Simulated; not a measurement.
# Ge2W: what a guessed cell relaxes into, part 3 of 4

Aim: relax a trial structure of Ge2W and see where it ends.

DFT PBE, scalar-relativistic, plane waves, PAW.

## 4. Final relaxation

The end of the coarse run is made exact in the group found at a tolerance of 0.06 Å and reduced to its primitive cell.

Contents of input.yaml:

```yaml
crystal:
  lattice:
    - [4.313874306, 0.0, 0.0]
    - [0.0, 5.2038019686, 0.0]
    - [0.0, 0.0, 4.7072109641]
  atoms:
    - { symbol: Ge, position: [0.0, 0.7490139441, 0.8289869034] }
    - { symbol: Ge, position: [0.0, 0.2509860559, 0.8289869034] }
    - { symbol: Ge, position: [0.5, 0.2490139441, 0.1710130966] }
    - { symbol: Ge, position: [0.5, 0.7509860559, 0.1710130966] }
    - { symbol: W, position: [0.0, 0.0, 0.3535750269] }
    - { symbol: W, position: [0.5, 0.5, 0.6464249731] }
basis:
  ecutwfc: 420
kpoints:
  mp_grid: { grid: [10, 8, 8] }
hamiltonian:
  xc: pbe
scf:
  occupations: { method: gaussian, width: 0.1 }
output:
  forces: true
  stress: true
  eigenvalues: true
  write_density: true
  write_potential: true
  elf: true
  volumetric_format: npy
relax:
  adjacent_minimum: "off"
  f_tol: 0.01
  max_steps: 80
  cell: { stress_tol: 0.05 }
```

Command:

```
$ dft run input.yaml --threads 1 --pin off --max-ram 2560MiB --backend cpu --events-out ev --progress --plain --runs-dir out
```

Log:

```text
Warning: RAYON_NUM_THREADS=1 ignored (pool sized by the plan → 1); use --threads N
[... 9 set-up lines as earlier in the session ...]
Crystal: 6 atoms, lattice volume = 105.670 Å³
Basis set: ecut = 420 eV, 2061 PW (Γ), exchange–correlation on 60×72×64 points (8 copies of the dense FFT grid, shifted against one another)
Bands: 51, of which v1, the nominal top of the filled ones, is band 42 counted from 1 (41 counted from 0)
[... 1 set-up line as earlier in the session ...]
Space group: Pmmn (ITA 59), of the structure as read, at distance tolerance 4.7e-5 Å
k-points: 150 of 640
[... 8 set-up lines as earlier in the session ...]
SCF iter   1: F=—  HF=-37946.822189 eV  |F-HF|=—  |Δ(HF+E_count)|=         —  Δρ=6.72e-3  dr2=5.30e-2  ethr=1.77e-3  ⟨swp⟩=6.4  Hψ=31178  notcnv=0  defer=8
preconditioner: auto → LDOS  [metal: Δε(μ)=0.005 eV  Ē_g=19.034 eV  σ=0.100 eV  W_gap=0.03  n_scr=28 (ndim 8)  ℏωp=29.8 eV  f_vac=0.011  D(μ)=3.24/eV (n_scr^D=26)  β→1.0]
SCF iter   2: F=—  HF=-37946.817556 eV  |F-HF|=—  |Δ(HF+E_count)|=   4.63e-3  Δρ=3.05e-3  dr2=1.57e-2  ethr=6.30e-5  ⟨swp⟩=2.0  Hψ=15724  notcnv=0  defer=393
preconditioner: auto → Kerker (q_TF=auto, 2.626 Å⁻¹)  [metal: Δε(μ)=0.004 eV  Ē_g=19.103 eV  σ=0.100 eV  W_gap=0.02  n_scr=28 (ndim 8)  ℏωp=29.8 eV  f_vac=0.006  D(μ)=3.57/eV (n_scr^D=28)  β→0.5]
SCF iter   3: F=—  HF=-37946.812773 eV  |F-HF|=—  |Δ(HF+E_count)|=   4.78e-3  Δρ=8.71e-4  dr2=4.95e-4  ethr=1.87e-5  ⟨swp⟩=2.0  Hψ=9209  notcnv=0  defer=393
SCF iter   4: F=—  HF=-37946.813090 eV  |F-HF|=—  |Δ(HF+E_count)|=   3.17e-4  Δρ=2.08e-4  dr2=4.88e-5  ethr=5.89e-7  ⟨swp⟩=2.0  Hψ=12338  notcnv=0  defer=393
SCF iter   5: F=—  HF=-37946.813134 eV  |F-HF|=—  |Δ(HF+E_count)|=   4.38e-5  Δρ=8.98e-5  dr2=1.14e-5  ethr=5.81e-8  ⟨swp⟩=2.0  Hψ=12322  notcnv=0  defer=393
SCF iter   6: F=—  HF=-37946.813139 eV  |F-HF|=—  |Δ(HF+E_count)|=   5.47e-6  Δρ=3.17e-5  dr2=1.97e-6  ethr=1.35e-8  ⟨swp⟩=2.0  Hψ=9288  notcnv=0  defer=393
SCF iter   7: F=—  HF=-37946.813140 eV  |F-HF|=—  |Δ(HF+E_count)|=   6.94e-7  Δρ=9.72e-6  dr2=1.46e-7  ethr=2.35e-9  ⟨swp⟩=2.0  Hψ=9304  notcnv=0  defer=393
SCF iter   8: F=-37946.813140 eV  HF=-37946.813140 eV  |F-HF|=5.53e-10  |Δ(HF+E_count)|=   2.28e-8  Δρ=1.97e-6  dr2=6.07e-9  ethr=1.19e-10  ⟨swp⟩=13.1  Hψ=48206  notcnv=0
SCF 1 converged in 8 iterations: F = -37946.813140 eV  dr2 = 6.07e-9
relax step   1: F+E_penalty+E_count = -37946.81313998 eV  Δ(F+E_penalty+E_count) = +0.000e0 eV  max|allowed force component| = 3.993e-2 eV/Å  Δτ_max = 0.0000 Å  P = -0.002 GPa  Ω = 105.670 Å³  (8 SCF iters, dr2 threshold 1.00e-7 eV, accepted)
Crystal: 6 atoms, lattice volume = 105.718 Å³
[... 2 set-up lines as earlier in the session ...]
iter 1 solved again at ethr=3.90e-7 eV; its pass at ethr=3.10e-3 eV (dr2=3.27e-4 eV) is discarded
SCF iter   1: F=—  HF=-37946.814554 eV  |F-HF|=—  |Δ(HF+E_count)|=         —  Δρ=6.12e-4  dr2=3.52e-4  ethr=3.90e-7  ⟨swp⟩=3.0  Hψ=33149  notcnv=0
preconditioner: auto → Kerker (q_TF=auto, 2.626 Å⁻¹)  [metal: Δε(μ)=0.006 eV  Ē_g=19.074 eV  σ=0.100 eV  W_gap=0.03  n_scr=28 (ndim 8)  ℏωp=29.8 eV  f_vac=0.005  D(μ)=3.31/eV (n_scr^D=26)]
SCF iter   2: F=—  HF=-37946.814556 eV  |F-HF|=—  |Δ(HF+E_count)|=   2.20e-6  Δρ=3.56e-4  dr2=1.30e-4  ethr=3.90e-7  ⟨swp⟩=1.0  Hψ=7650  notcnv=0
SCF iter   3: F=—  HF=-37946.814526 eV  |F-HF|=—  |Δ(HF+E_count)|=   3.02e-5  Δρ=4.86e-5  dr2=3.47e-6  ethr=1.55e-7  ⟨swp⟩=2.0  Hψ=9313  notcnv=0
SCF iter   4: F=—  HF=-37946.814526 eV  |F-HF|=—  |Δ(HF+E_count)|=   4.92e-7  Δρ=2.20e-5  dr2=6.97e-7  ethr=4.14e-9  ⟨swp⟩=2.0  Hψ=12766  notcnv=0
iter 5 did not close the SCF: its close was put off for the readings that it lacked (scf_convergence_deferred on its scf_iter line)
SCF iter   5: F=-37946.814525 eV  HF=-37946.814525 eV  |F-HF|=1.94e-8  |Δ(HF+E_count)|=   3.32e-7  Δρ=1.05e-5  dr2=1.82e-7  ethr=8.30e-10  ⟨swp⟩=2.0  Hψ=12419  notcnv=0
SCF iter   6: F=-37946.814525 eV  HF=-37946.814525 eV  |F-HF|=2.88e-9  |Δ(HF+E_count)|=   3.74e-8  Δρ=3.46e-6  dr2=2.52e-8  ethr=2.17e-10  ⟨swp⟩=6.5  Hψ=45316  notcnv=0
SCF 2 converged in 6 iterations: F = -37946.814525 eV  dr2 = 2.52e-8
relax step   2: F+E_penalty+E_count = -37946.81452539 eV  Δ(F+E_penalty+E_count) = -1.385e-3 eV  max|allowed force component| = 2.361e-2 eV/Å  Δτ_max = 0.0033 Å  P = -0.042 GPa  Ω = 105.718 Å³  energy of the carried Pulay correction = -1.370e-5 eV  (6 SCF iters, dr2 threshold 5.46e-7 eV, accepted)
Crystal: 6 atoms, lattice volume = 105.656 Å³
Basis set: ecut = 420 eV, 2073 PW (Γ), exchange–correlation on 60×72×64 points (8 copies of the dense FFT grid, shifted against one another)
iter 1 solved again at ethr=5.56e-7 eV; its pass at ethr=3.10e-3 eV (dr2=4.67e-4 eV) is discarded
SCF iter   1: F=—  HF=-37946.814840 eV  |F-HF|=—  |Δ(HF+E_count)|=         —  Δρ=6.61e-4  dr2=4.49e-4  ethr=5.56e-7  ⟨swp⟩=2.6  Hψ=31794  notcnv=0
preconditioner: auto → Kerker (q_TF=auto, 2.626 Å⁻¹)  [metal: Δε(μ)=0.006 eV  Ē_g=19.079 eV  σ=0.100 eV  W_gap=0.03  n_scr=28 (ndim 8)  ℏωp=29.8 eV  f_vac=0.005  D(μ)=3.13/eV (n_scr^D=26)]
SCF iter   2: F=—  HF=-37946.814783 eV  |F-HF|=—  |Δ(HF+E_count)|=   5.78e-5  Δρ=3.78e-4  dr2=1.52e-4  ethr=5.35e-7  ⟨swp⟩=1.0  Hψ=7650  notcnv=0
SCF iter   3: F=—  HF=-37946.814753 eV  |F-HF|=—  |Δ(HF+E_count)|=   2.90e-5  Δρ=6.20e-5  dr2=5.67e-6  ethr=1.81e-7  ⟨swp⟩=2.0  Hψ=8872  notcnv=0
SCF iter   4: F=—  HF=-37946.814805 eV  |F-HF|=—  |Δ(HF+E_count)|=   5.13e-5  Δρ=2.79e-5  dr2=1.29e-6  ethr=6.75e-9  ⟨swp⟩=2.0  Hψ=12755  notcnv=0
SCF iter   5: F=—  HF=-37946.814804 eV  |F-HF|=—  |Δ(HF+E_count)|=   4.68e-7  Δρ=1.37e-5  dr2=3.06e-7  ethr=1.54e-9  ⟨swp⟩=2.0  Hψ=12266  notcnv=0
SCF iter   6: F=-37946.814804 eV  HF=-37946.814804 eV  |F-HF|=1.35e-9  |Δ(HF+E_count)|=   5.07e-8  Δρ=4.31e-6  dr2=3.07e-8  ethr=1.28e-10  ⟨swp⟩=8.6  Hψ=44411  notcnv=0
SCF 3 converged in 6 iterations: F = -37946.814804 eV  dr2 = 3.07e-8
relax step   3: F+E_penalty+E_count = -37946.81480435 eV  Δ(F+E_penalty+E_count) = -2.790e-4 eV  max|allowed force component| = 2.385e-2 eV/Å  Δτ_max = 0.0053 Å  P = -0.064 GPa  Ω = 105.656 Å³  energy of the carried Pulay correction = +4.032e-6 eV  (6 SCF iters, dr2 threshold 1.08e-7 eV, accepted)
Crystal: 6 atoms, lattice volume = 105.589 Å³
iter 1 solved again at ethr=5.20e-8 eV; its pass at ethr=3.10e-3 eV (dr2=4.37e-5 eV) is discarded
SCF iter   1: F=—  HF=-37946.814846 eV  |F-HF|=—  |Δ(HF+E_count)|=         —  Δρ=1.99e-4  dr2=4.34e-5  ethr=5.20e-8  ⟨swp⟩=2.1  Hψ=31157  notcnv=0
preconditioner: auto → Kerker (q_TF=auto, 2.626 Å⁻¹)  [metal: Δε(μ)=0.007 eV  Ē_g=19.077 eV  σ=0.100 eV  W_gap=0.04  n_scr=28 (ndim 8)  ℏωp=29.8 eV  f_vac=0.005  D(μ)=3.17/eV (n_scr^D=26)]
SCF iter   2: F=—  HF=-37946.814900 eV  |F-HF|=—  |Δ(HF+E_count)|=   5.44e-5  Δρ=1.19e-4  dr2=1.66e-5  ethr=5.16e-8  ⟨swp⟩=1.0  Hψ=7650  notcnv=0
SCF iter   3: F=—  HF=-37946.814890 eV  |F-HF|=—  |Δ(HF+E_count)|=   1.03e-5  Δρ=1.79e-5  dr2=6.35e-7  ethr=1.98e-8  ⟨swp⟩=2.0  Hψ=9278  notcnv=0
SCF iter   4: F=—  HF=-37946.814890 eV  |F-HF|=—  |Δ(HF+E_count)|=   1.09e-7  Δρ=8.97e-6  dr2=1.18e-7  ethr=7.56e-10  ⟨swp⟩=2.0  Hψ=12762  notcnv=0
iter 5 did not close the SCF: its close was put off for the readings that it lacked (scf_convergence_deferred on its scf_iter line)
SCF iter   5: F=-37946.814890 eV  HF=-37946.814890 eV  |F-HF|=1.77e-9  |Δ(HF+E_count)|=   5.62e-8  Δρ=4.37e-6  dr2=2.88e-8  ethr=1.41e-10  ⟨swp⟩=2.0  Hψ=12541  notcnv=0
SCF iter   6: F=-37946.814890 eV  HF=-37946.814890 eV  |F-HF|=6.77e-10  |Δ(HF+E_count)|=   4.51e-9  Δρ=1.36e-6  dr2=3.68e-9  ethr=3.43e-11  ⟨swp⟩=6.1  Hψ=42705  notcnv=0
SCF 4 converged in 6 iterations: F = -37946.814890 eV  dr2 = 3.68e-9
relax step   4: F+E_penalty+E_count = -37946.81489001 eV  Δ(F+E_penalty+E_count) = -8.565e-5 eV  max|allowed force component| = 5.475e-3 eV/Å  Δτ_max = 0.0024 Å  P = +0.063 GPa  Ω = 105.589 Å³  energy of the carried Pulay correction = +2.344e-5 eV  (6 SCF iters, dr2 threshold 3.56e-8 eV, accepted)
Crystal: 6 atoms, lattice volume = 105.644 Å³
iter 1 solved again at ethr=1.65e-9 eV; its pass at ethr=3.10e-3 eV (dr2=1.39e-6 eV) is discarded
SCF iter   1: F=—  HF=-37946.814831 eV  |F-HF|=—  |Δ(HF+E_count)|=         —  Δρ=3.57e-5  dr2=1.34e-6  ethr=1.65e-9  ⟨swp⟩=3.0  Hψ=33910  notcnv=0
preconditioner: auto → Kerker (q_TF=auto, 2.626 Å⁻¹)  [metal: Δε(μ)=0.007 eV  Ē_g=19.075 eV  σ=0.100 eV  W_gap=0.04  n_scr=28 (ndim 8)  ℏωp=29.8 eV  f_vac=0.005  D(μ)=3.18/eV (n_scr^D=26)]
SCF iter   2: F=—  HF=-37946.814885 eV  |F-HF|=—  |Δ(HF+E_count)|=   5.37e-5  Δρ=2.10e-5  dr2=5.67e-7  ethr=1.60e-9  ⟨swp⟩=1.0  Hψ=7650  notcnv=0
SCF iter   3: F=—  HF=-37946.814885 eV  |F-HF|=—  |Δ(HF+E_count)|=   8.26e-8  Δρ=4.12e-6  dr2=2.48e-8  ethr=6.75e-10  ⟨swp⟩=2.8  Hψ=12258  notcnv=0
iter 4 did not close the SCF: its close was put off for the readings that it lacked (scf_convergence_deferred on its scf_iter line)
SCF iter   4: F=-37946.814885 eV  HF=-37946.814885 eV  |F-HF|=2.66e-9  |Δ(HF+E_count)|=   5.30e-9  Δρ=2.11e-6  dr2=6.11e-9  ethr=2.95e-11  ⟨swp⟩=2.0  Hψ=12710  notcnv=0
iter 5 did not close the SCF: its close was put off for the readings that it lacked (scf_convergence_deferred on its scf_iter line)
SCF iter   5: F=-37946.814885 eV  HF=-37946.814885 eV  |F-HF|=1.16e-10  |Δ(HF+E_count)|=  9.97e-10  Δρ=7.90e-7  dr2=1.15e-9  ethr=7.28e-12  ⟨swp⟩=2.0  Hψ=12737  notcnv=0
SCF iter   6: F=-37946.814885 eV  HF=-37946.814885 eV  |F-HF|=4.37e-11  |Δ(HF+E_count)|=  2.18e-10  Δρ=2.85e-7  dr2=1.40e-10  ethr=1.37e-12  ⟨swp⟩=5.1  Hψ=38043  notcnv=0
SCF 5 converged in 6 iterations: F = -37946.814885 eV  dr2 = 1.40e-10
relax step   5: F+E_penalty+E_count = -37946.81488462 eV  Δ(F+E_penalty+E_count) = +5.383e-6 eV  max|allowed force component| = 6.426e-4 eV/Å  Δτ_max = 0.0002 Å  P = -0.011 GPa  Ω = 105.644 Å³  energy of the carried Pulay correction = +7.538e-6 eV  (6 SCF iters, dr2 threshold 1.14e-8 eV, accepted)
[... 1 set-up line as earlier in the session ...]
iter 1 solved again at ethr=2.12e-8 eV; its pass at ethr=3.10e-3 eV (dr2=1.78e-5 eV) is discarded
SCF iter   1: F=—  HF=-37946.814638 eV  |F-HF|=—  |Δ(HF+E_count)|=         —  Δρ=1.74e-4  dr2=6.66e-7  ethr=2.12e-8  ⟨swp⟩=3.5  Hψ=52152  notcnv=0
SCF iter   2: F=—  HF=-37946.814836 eV  |F-HF|=—  |Δ(HF+E_count)|=   1.99e-4  Δρ=8.84e-5  dr2=1.72e-7  ethr=7.93e-10  ⟨swp⟩=2.1  Hψ=9069  notcnv=0
SCF iter   3: F=—  HF=-37946.814886 eV  |F-HF|=—  |Δ(HF+E_count)|=   4.95e-5  Δρ=6.14e-7  dr2=1.89e-10  ethr=2.04e-10  ⟨swp⟩=1.0  Hψ=7650  notcnv=0
iter 4 did not close the SCF: its close was put off for the readings that it lacked (scf_convergence_deferred on its scf_iter line)
SCF iter   4: F=-37946.814886 eV  HF=-37946.814886 eV  |F-HF|=7.28e-12  |Δ(HF+E_count)|=  5.02e-10  Δρ=2.23e-7  dr2=4.42e-11  ethr=1.00e-12  ⟨swp⟩=2.0  Hψ=9572  notcnv=0
iter 5 did not close the SCF: its close was put off for the readings that it lacked (scf_convergence_deferred on its scf_iter line)
SCF iter   5: F=-37946.814886 eV  HF=-37946.814886 eV  |F-HF|=3.64e-11  |Δ(HF+E_count)|=  1.46e-11  Δρ=8.91e-8  dr2=1.31e-11  ethr=1.00e-12  ⟨swp⟩=1.0  Hψ=7650  notcnv=0
iter 6 did not close the SCF: its close was put off for the readings that it lacked (scf_convergence_deferred on its scf_iter line)
SCF iter   6: F=-37946.814886 eV  HF=-37946.814886 eV  |F-HF|=7.28e-12  |Δ(HF+E_count)|=    0.00e0  Δρ=5.46e-8  dr2=4.13e-12  ethr=1.00e-12  ⟨swp⟩=1.0  Hψ=7650  notcnv=0
iter 7 did not close the SCF: its close was put off for the readings that it lacked (scf_convergence_deferred on its scf_iter line)
SCF iter   7: F=-37946.814886 eV  HF=-37946.814886 eV  |F-HF|=0.00e0  |Δ(HF+E_count)|=  7.28e-12  Δρ=2.83e-8  dr2=2.63e-13  ethr=1.00e-12  ⟨swp⟩=1.0  Hψ=7650  notcnv=0
SCF iter   8: F=-37946.814886 eV  HF=-37946.814886 eV  |F-HF|=1.46e-11  |Δ(HF+E_count)|=  7.28e-12  Δρ=6.22e-9  dr2=3.89e-14  ethr=1.00e-12  ⟨swp⟩=3.8  Hψ=25122  notcnv=0
SCF 6 converged in 8 iterations: F = -37946.814886 eV  dr2 = 3.89e-14
relax step   6: F+E_penalty+E_count = -37946.81488586 eV  Δ(F+E_penalty+E_count) = -1.237e-6 eV  max|allowed force component| = 6.471e-4 eV/Å  Δτ_max = 0.0000 Å  P = -0.011 GPa  Ω = 105.644 Å³  stress off target by 1.45e-2 GPa  SCF on the basis re-selected at this cell (its energy is not comparable with the rows above)  (8 SCF iters)
basis re-selected at this cell: Δ(F+E_penalty+E_count) = -1.237e-6 eV, ΔP = +0.000 GPa vs the last step (what re-selecting the basis moved, of the pressure what is left beyond the Pulay correction that the steps carried, after the strain that the cell walked since its last selection, with what the two solves' SCF thresholds leave and, on support functions, any second-order correction that the steps lacked; it is no measure of the basis error at this ecutwfc). This SCF's stress stands 1.45e-2 GPa from its target on what of the cell is left free (relax.cell.stress_tol is 5.00e-2 GPa) and its largest allowed force component is 6.47e-4 eV/Å (relax.f_tol is 1.00e-2 eV/Å): within both
SCF converged after 8 iterations
Free energy (F): -37946.814886 eV
Harris-Foulkes:  -37946.814886 eV  (|F-HF|=1.46e-11)
Internal energy: -37946.799007 eV  (E = F + TS)
E sigma→0 (E₀):  -37946.806947 eV
Entropy (-TS):   -0.015879 eV (-2.646 meV/atom)
Fermi energy:    14.437311 eV
--- Per-component energies (eV) ---
  E_band       = -646.876235
  E_kinetic    = 1348.479551
  E_local      = -10278.046490  (includes V_loc(G=0)·N_el)
  E_nonlocal   = 1681.676561
  E_hartree    = 4422.754570
  E_xc         = -836.006231
  E_vxc        = -736.348360  (∫ρ·V_xc dr)
  E_paw        = -25208.608319  (= ΣΔE_a)
  E_vpaw       = -1508.147631  (= ΣTr[D̂ρ^β])
  E_aug_tail   = 0.000984  (compensation charges beyond the density's cutoff)
  E_ewald      = -9077.049633
  E_smearing   = -0.015879  (= −TS)
  E_closure    = 0.000000  (closes the sum)
  Σ components = -37946.814886   (vs F -37946.814886, Δ=0.00e0)
--- Forces (eV/Å), atoms counted from 1 ---
  atom   1  Ge     0.00000000    -0.00064706     0.00026939
  atom   2  Ge    -0.00000000     0.00064706     0.00026939
  atom   3  Ge     0.00000000    -0.00064706    -0.00026939
  atom   4  Ge    -0.00000000     0.00064706    -0.00026939
  atom   5  W      0.00000000     0.00000000     0.00024065
  atom   6  W     -0.00000000    -0.00000000    -0.00024065
  max |Σ_I F_I| component: 0.00e0 eV/Å
--- Stress (GPa, compression-positive) ---
       -0.008662       0.000000       0.000000
        0.000000      -0.014538      -0.000000
        0.000000      -0.000000      -0.008875
  P = ⅓ Tr σ = -0.0107 GPa (-0.107 kbar)
--- Band table (eV; the first three rows and the last of 150) ---
  k-point 0: bands = ["-59.3535", "-59.3514", "-23.6785", "-23.6780", "-23.6710", "-23.6304", "-23.5940", "-23.5647", "-10.3133", "-10.2572", "-10.1861", "-10.1746", "-10.1442", "-10.1425", "-10.1281", "-10.1260", "-10.1027", "-10.0837", "-10.0624", "-10.0563", "-10.0480", "-10.0313", "-10.0215", "-10.0186", "-9.9967", "-9.9872", "-9.9779", "-9.9394", "1.3810", "5.4851", "6.4432", "7.7448", "9.6622", "10.2660", "10.3187", "10.9726", "11.0841", "11.3953", "13.0495", "13.1844", "14.1141", "14.4310", "14.4352", "14.5228", "15.1186", "17.3747", "18.3726", "18.6133", "19.0645", "19.2688", "19.7915"]
  k-point 1: bands = ["-59.3535", "-59.3514", "-23.6787", "-23.6776", "-23.6718", "-23.6304", "-23.5940", "-23.5647", "-10.3129", "-10.2576", "-10.1867", "-10.1758", "-10.1447", "-10.1433", "-10.1270", "-10.1257", "-10.1007", "-10.0858", "-10.0623", "-10.0550", "-10.0476", "-10.0314", "-10.0216", "-10.0188", "-9.9966", "-9.9877", "-9.9792", "-9.9396", "1.4787", "5.3784", "6.4051", "7.8496", "9.6428", "9.9849", "10.2229", "10.8913", "11.0620", "11.8386", "13.2566", "13.4262", "14.0397", "14.0663", "14.2222", "14.6578", "15.4584", "16.9344", "17.9473", "18.3938", "19.0231", "19.1951", "19.4445"]
  k-point 2: bands = ["-59.3535", "-59.3514", "-23.6792", "-23.6768", "-23.6736", "-23.6306", "-23.5939", "-23.5647", "-10.3119", "-10.2584", "-10.1881", "-10.1786", "-10.1493", "-10.1410", "-10.1250", "-10.1243", "-10.0962", "-10.0904", "-10.0620", "-10.0524", "-10.0466", "-10.0317", "-10.0219", "-10.0193", "-9.9966", "-9.9889", "-9.9823", "-9.9402", "1.7498", "5.0443", "6.3163", "8.1827", "9.5945", "9.6458", "10.0265", "10.6413", "11.3247", "12.7034", "13.1108", "13.6853", "13.6896", "13.6974", "13.9537", "15.2895", "15.6211", "16.2105", "17.7473", "18.0853", "18.4359", "18.8118", "19.7177"]
  k-point 149: bands = ["-59.3524", "-59.3524", "-23.6773", "-23.6773", "-23.6593", "-23.6593", "-23.5797", "-23.5797", "-10.1624", "-10.1624", "-10.1546", "-10.1546", "-10.1319", "-10.1319", "-10.1214", "-10.1214", "-10.0879", "-10.0879", "-10.0841", "-10.0841", "-10.0695", "-10.0695", "-10.0668", "-10.0668", "-10.0166", "-10.0166", "-10.0165", "-10.0165", "4.8055", "4.8055", "5.1546", "5.1546", "8.9336", "8.9336", "10.2511", "10.2511", "12.9425", "12.9425", "13.2376", "13.2376", "13.9212", "13.9212", "14.6003", "14.6003", "16.0091", "16.0091", "18.7838", "18.7838", "18.9161", "18.9161", "20.4165"]
--- Relaxed structure (5 steps of the walk, 5 accepted, 1 SCFs on fresh bases) ---
  F+E_penalty+E_count = -37946.81488586 eV   max|allowed force component| = 6.471e-4 eV/Å   (the final SCF, on the basis selected at the relaxed cell)
  cell:  # Å, volume = 105.6439 Å³
    - [4.3335639866192555, 1.7573462364606057e-34, -3.8441948922575747e-34]
    - [2.119876740981127e-34, 5.185368075910371, 1.0533137556749973e-33]
    - [-5.153496486915419e-34, 9.527976063018041e-34, 4.701316248418844]
  atoms:
    - { symbol: Ge, position: [1.1975095874324917e-35, 0.7479904935218629, 0.82912457856354] }
    - { symbol: Ge, position: [1.4591014875997818e-34, 0.2520095064781373, 0.82912457856354] }
    - { symbol: Ge, position: [0.49999999999999994, 0.24799049352186267, 0.17087542143645992] }
    - { symbol: Ge, position: [0.49999999999999994, 0.7520095064781374, 0.17087542143645992] }
    - { symbol: W, position: [-4.5226332962256175e-35, 1.3021755283776585e-20, 0.3543850812526393] }
    - { symbol: W, position: [0.49999999999999994, 0.5, 0.6456149187473607] }
```

Wall time 5 min (1 thread of Arm Neoverse V2, shared host); peak memory 0.78 GiB.

Step by step:

| step | energy from step 1 (eV/cell) | largest force component (eV/Å) | pressure (GPa) | volume (Å³) |
| --- | --- | --- | --- | --- |
| 1 | 0.0000 | 0.0399 | 0.00 | 105.67 |
| 2 | -0.0014 | 0.0236 | -0.04 | 105.72 |
| 3 | -0.0017 | 0.0239 | -0.06 | 105.66 |
| 4 | -0.0018 | 0.0055 | 0.06 | 105.59 |
| 5 | -0.0017 | 0.0006 | -0.01 | 105.64 |
| 6 | -0.0017 | 0.0006 | -0.01 | 105.64 |

Step 1 is the start. Step 6 repeats the geometry before it on a plane-wave basis chosen anew for that cell, so its energy need not be comparable with the rows above.

|  | before | after | change |
| --- | --- | --- | --- |
| a (Å) | 4.314 | 4.334 | +0.5 % |
| b (Å) | 5.204 | 5.185 | -0.4 % |
| c (Å) | 4.707 | 4.701 | -0.1 % |
| volume (Å³/atom) | 17.61 | 17.61 | 0.0 % |
| shortest distance (Å) | 2.591 | 2.572 | -0.7 % |
| space group (0.01 Å) | Pmmn | Pmmn | same |

Forces and stress were held to the start's 8 operations: a distortion of lower symmetry was not tested.

Density in a lattice plane of the grid's cell (edges 5.19 and 4.70 Å, at 0.000 of the third edge), which holds Ge and W.

Ten even steps from '0' (0.03 e/Å³) to '9' (50.19 e/Å³):
```
000000000000000000000000
000002431000000013420000
000016962000000026961000
000013531000000013531000
000000100000000000100000
000000000000000000000000
000000000000000000000000
000000000000000000000000
000000000000000000000000
000000000000000000000000
000000000000000000000000
000000000000000000000000
100000000000000000000000
000000000000000000000000
000000000000000000000000
000000000000000000000000
000000000000000000000000
000000000000000000000000
```
Columns run along the first of these edges and rows up along the second, over one cell in 24 and 18 even steps from the bottom left corner. Atoms in the plane (fractional): Ge at (0.75, 0.83), Ge at (0.25, 0.83), W at (0.00, 0.35).

ELF in the same plane.

Ten even steps from '0' (0.00) to '9' (0.71):
```
665542223445554432224556
665420001345654310002456
765310000345654300001356
765410001345654310001456
876542223445554432224567
777765555444344455556777
445677665432223456677654
544445665421112456654444
987433443211111234433478
789853333211011233335898
149963222210001222236994
038973332210001223337983
689853333210001233335898
998533443210001234433589
654345654210001245654345
334567775421012457776543
456777665432223456677765
667665554444344445556676
```
Columns run along the first of these edges and rows up along the second, over one cell in 24 and 18 even steps from the bottom left corner. Atoms in the plane (fractional): Ge at (0.75, 0.83), Ge at (0.25, 0.83), W at (0.00, 0.35).

Both are smooth fields of the valence electrons: close to the nuclei they are not physical.

The highest ELF values outside the cores: 0.60 on the Ge–W line, 1.2 Å from Ge; 0.58 beside Ge, off the lines to its neighbours, 1.2 Å from Ge; 0.58 between the atoms, 1.4 Å from Ge.

(Part 3 of 4 ends here.)
